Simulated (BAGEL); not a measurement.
# HfHCl3O (SMILES Cl[Hf](Cl)(Cl)O): a chain of runs

Wanted: a series of 15 runs (PBE0/x2c-SVPall, RI-MP2/x2c-SVPall) of Cl3HHfO. 

The calculation is run with BAGEL 1.2.2.

1 further run of the same task is left out (set aside as unsound or not needed).

## Step 1: Starting point

HfHCl3O has 6 atoms, charge 0, and is taken as a singlet. As SMILES, `Cl[Hf](Cl)(Cl)O`. One bond was lengthened or shortened from a relaxed shape.

Bond lengths: Cl1–Hf2 2.337 Å, Hf2–Cl3 2.337 Å, Hf2–Cl4 2.337 Å, Hf2–O5 1.881 Å, O5–H6 0.810 Å. Angles: Cl1–Hf2–Cl3 109.7°, Cl1–Hf2–Cl4 109.7°, Cl1–Hf2–O5 109.2°, Cl3–Hf2–Cl4 109.7°, Cl3–Hf2–O5 109.2°, Cl4–Hf2–O5 109.2°, Hf2–O5–H6 179.9°.

## Step 2: The energy at PBE0/x2c-SVPall (DKH2, density fitting with AutoAux) (run 1)

job.json

```json
{ "bagel" : [

{
  "title" : "molecule",
  "basis" : "x2c-svpall.json",
  "df_basis" : "x2c-svpall-autoaux.json",
  "angstrom" : true,
  "dkh" : true,
  "geometry" : [
    { "atom" : "Cl", "xyz" : [    0.884914,    0.023748,   -2.267469 ] },
    { "atom" : "Hf", "xyz" : [   -0.014696,   -0.225712,   -0.125219 ] },
    { "atom" : "Cl", "xyz" : [   -2.254226,   -0.874552,   -0.280639 ] },
    { "atom" : "Cl", "xyz" : [    1.194144,   -1.840292,    1.054831 ] },
    { "atom" : "O", "xyz" : [    0.092214,    1.416788,    0.786201 ] },
    { "atom" : "H", "xyz" : [    0.138420,    2.124020,    1.177740 ] }
  ]
},
{ "title" : "ks", "xc_func" : "pbe0" },
{ "title" : "print", "file" : "orbitals.molden", "orbitals" : true }

]}
```

The basis set x2c-SVPall is read from a file made from the Basis Set Exchange's data (not shown).

Started as:

```bash
$ BAGEL_NUM_THREADS=1 BAGEL job.json > job.out
```

Standard output:

```text
* using 1 threads per process

  ===============================================================
  ===============================================================

  *** Geometry ***

  { "atom" : "Cl", "xyz" : [      1.672245,      0.044877,     -4.284895 ] },
  { "atom" : "Hf", "xyz" : [     -0.027771,     -0.426534,     -0.236630 ] },
  { "atom" : "Cl", "xyz" : [     -4.259870,     -1.652664,     -0.530331 ] },
  { "atom" : "Cl", "xyz" : [      2.256605,     -3.477648,      1.993342 ] },
  { "atom" : "O", "xyz" : [      0.174259,      2.677341,      1.485705 ] },
  { "atom" : "H", "xyz" : [      0.261576,      4.013816,      2.225606 ] },

  Number of auxiliary basis functions:     1216

  Since a DF basis is specified, we compute 2- and 3-index integrals:
    o Being stored without compression. Storage requirement is 0.188 GB

  Number of basis functions:      139
  Number of electrons      :      132

    * METHOD: MOLECULE                             1.83

  *** Kohn-Sham DFT ***

    * Removing 11526 points whose weight is below 1.00e-10
    * Grid points: 77910

  === Nuclear Repulsion ===
  1202.1424149343

       - DIIS with orbital gradients will be used.

  === KS iteration (pbe0 / x2c-svpall.json) ===
      0     -16244.51164968          0.10205068           1.65
      1     -15472.34318239          0.31847294           1.65
      2     -16155.57499918          0.12351803           1.65
      3     -15826.64706360          0.23553470           1.65
      4     -16252.82223483          0.23003304           1.64
      5     -16255.72762288          0.21964598           1.65
      6     -16262.58712020          0.21236096           1.65
      7     -16293.64901474          0.20613485           1.65
      8     -16258.02857323          0.08745752           1.65
      9     -15855.77983333          0.26323931           1.67
     10     -15854.33192057          0.26110884           1.65
     11     -15856.71584119          0.26259325           1.65
     12     -15857.29782575          0.26373840           1.65
     13     -15846.54429606          0.27797831           1.65
     14     -16181.15456624          0.10078682           1.65
     15     -15829.35909474          0.23698079           1.65
     16     -16234.58268888          0.24681412           1.65
     17     -16246.25208835          0.24394835           1.65
     18     -16235.06454476          0.25608986           1.65
     19     -16220.00291892          0.27067490           1.65
     20     -16137.76891335          0.10544864           1.65
     21     -15821.31391958          0.26254443           1.65
     22     -16215.08373298          0.27343575           1.66
     23     -15830.56759718          0.23787154           1.65
     24     -16222.94818377          0.23788988           1.65
     25     -16229.01212990          0.22757537           1.68
     26     -16086.46119391          0.08933619           1.70
[... 60 lines of this table left out ...]
     87     -15819.74706924          0.25233751           1.68
     88     -15820.97562595          0.24870424           1.68
     89     -15822.34719206          0.24472999           1.68
     90     -15823.79134085          0.24136648           1.68
     91     -15824.58729183          0.23876074           1.69
     92     -16083.18448887          0.07992065           1.68
     93     -15823.67574046          0.24203581           1.68
     94     -15823.75416401          0.24172405           1.72
     95     -15821.69167503          0.24876058           1.71
     96     -15823.24199788          0.24384063           1.71
     97     -15824.15756413          0.24123879           1.71
     98     -16083.56625061          0.07923345           1.72
     99     -15823.19670669          0.24366518           1.72
    * Max iteration reached in SCF.

    * Permanent dipole moment:
           (   41.213848,    20.351104,   -80.681145) a.u.

    * METHOD: KS                                 169.07

    * METHOD: PRINT                                0.03

  ===============================================================
```

It took 2.9 min on 1 thread of Arm Neoverse V2, shared host; peak memory 0.99 GiB.

The iterations ended before the threshold was met.

## Step 3: Bond 6-5 at 0.953 A: a single-point energy at RI-MP2/x2c-SVPall (DKH2, density fitting with AutoAux) (run 2)

mp2.json

```json
{ "bagel" : [

{
  "title" : "molecule",
  "basis" : "x2c-svpall.json",
  "df_basis" : "x2c-svpall-autoaux.json",
  "angstrom" : true,
  "dkh" : true,
  "geometry" : [
    { "atom" : "Cl", "xyz" : [       0.876759,      -0.101067,      -2.336570 ] },
    { "atom" : "Hf", "xyz" : [      -0.022851,      -0.350527,      -0.194320 ] },
    { "atom" : "Cl", "xyz" : [      -2.262381,      -0.999367,      -0.349740 ] },
    { "atom" : "Cl", "xyz" : [       1.185989,      -1.965107,       0.985730 ] },
    { "atom" : "O", "xyz" : [       0.084059,       1.291973,       0.717100 ] },
    { "atom" : "H", "xyz" : [       0.138420,       2.124020,       1.177740 ] }
  ]
},

{ "title" : "hf" },

{ "title" : "mp2", "ncore" : 46 }

]}
```

The basis set x2c-SVPall is read from a file made from the Basis Set Exchange's data (not shown).

Started as:

```bash
$ BAGEL_NUM_THREADS=1 BAGEL mp2.json > mp2.out
```

Standard output:

```text
* using 1 threads per process

  ===============================================================
  ===============================================================

  *** Geometry ***

  { "atom" : "Cl", "xyz" : [      1.656834,     -0.190989,     -4.415477 ] },
  { "atom" : "Hf", "xyz" : [     -0.043182,     -0.662400,     -0.367212 ] },
  { "atom" : "Cl", "xyz" : [     -4.275280,     -1.888530,     -0.660913 ] },
  { "atom" : "Cl", "xyz" : [      2.241194,     -3.713514,      1.862760 ] },
  { "atom" : "O", "xyz" : [      0.158848,      2.441475,      1.355123 ] },
  { "atom" : "H", "xyz" : [      0.261576,      4.013816,      2.225606 ] },

  Number of auxiliary basis functions:     1216

  Since a DF basis is specified, we compute 2- and 3-index integrals:
    o Being stored without compression. Storage requirement is 0.188 GB

  Number of basis functions:      139
  Number of electrons      :      132

    * METHOD: MOLECULE                             1.80

  *** RHF ***

  === Nuclear Repulsion ===
  1200.4556320667

      * DIIS with orbital gradients will be used.

  === RHF iteration (x2c-svpall.json) ===
      0     -16514.40712385          0.07069733           1.22
      1     -16380.37337484          0.18730023           1.23
      2     -16510.92343675          0.08484143           1.23
      3     -16512.85939565          0.07648929           1.22
      4     -16513.05051113          0.07619900           1.22
      5     -16507.17282458          0.09044504           1.22
      6     -16511.97880903          0.07829688           1.23
      7     -16519.91020801          0.01187628           1.22
      8     -16520.09003947          0.00395234           1.22
      9     -16520.11105521          0.00058853           1.23
     10     -16520.11179412          0.00019661           1.23
     11     -16520.11188097          0.00003339           1.23
     12     -16520.11188507          0.00000888           1.22
     13     -16520.11188532          0.00000293           1.23
     14     -16520.11188534          0.00000090           1.22
     15     -16520.11188534          0.00000033           1.24
     16     -16520.11188534          0.00000010           1.23
     17     -16520.11188534          0.00000005           1.23
     18     -16520.11188534          0.00000001           1.23
     19     -16520.11188534          0.00000000           1.23
    * SCF iteration converged.

    * Permanent dipole moment:
           (   -0.069249,    -1.061771,    -0.588404) a.u.

    * METHOD: HF                                  27.05

  *** RHF ***

  === Nuclear Repulsion ===
  1200.4556320667

      * DIIS with orbital gradients will be used.

  === RHF iteration (x2c-svpall.json) ===
      0     -16520.11188534          0.00000000           1.22
    * SCF iteration converged.

    * Permanent dipole moment:
           (   -0.069248,    -1.061771,    -0.588404) a.u.

  === DF-MP2 calculation ===

    * freezing 46 orbitals
    * 3-index integral transformation done
    * assembly done

      MP2 correlation energy:   -0.6500879392      0.29

      MP2 total energy:       -16520.7619732832

    * METHOD: MP2                                  3.07

  ===============================================================
```

It took 32 s on 1 thread of Arm Neoverse V2, shared host; peak memory 0.7 GiB.

Runs 3 to 4 aren't shown in full; the table further down has their settings and results.

(Continued in part 2 of 2.)
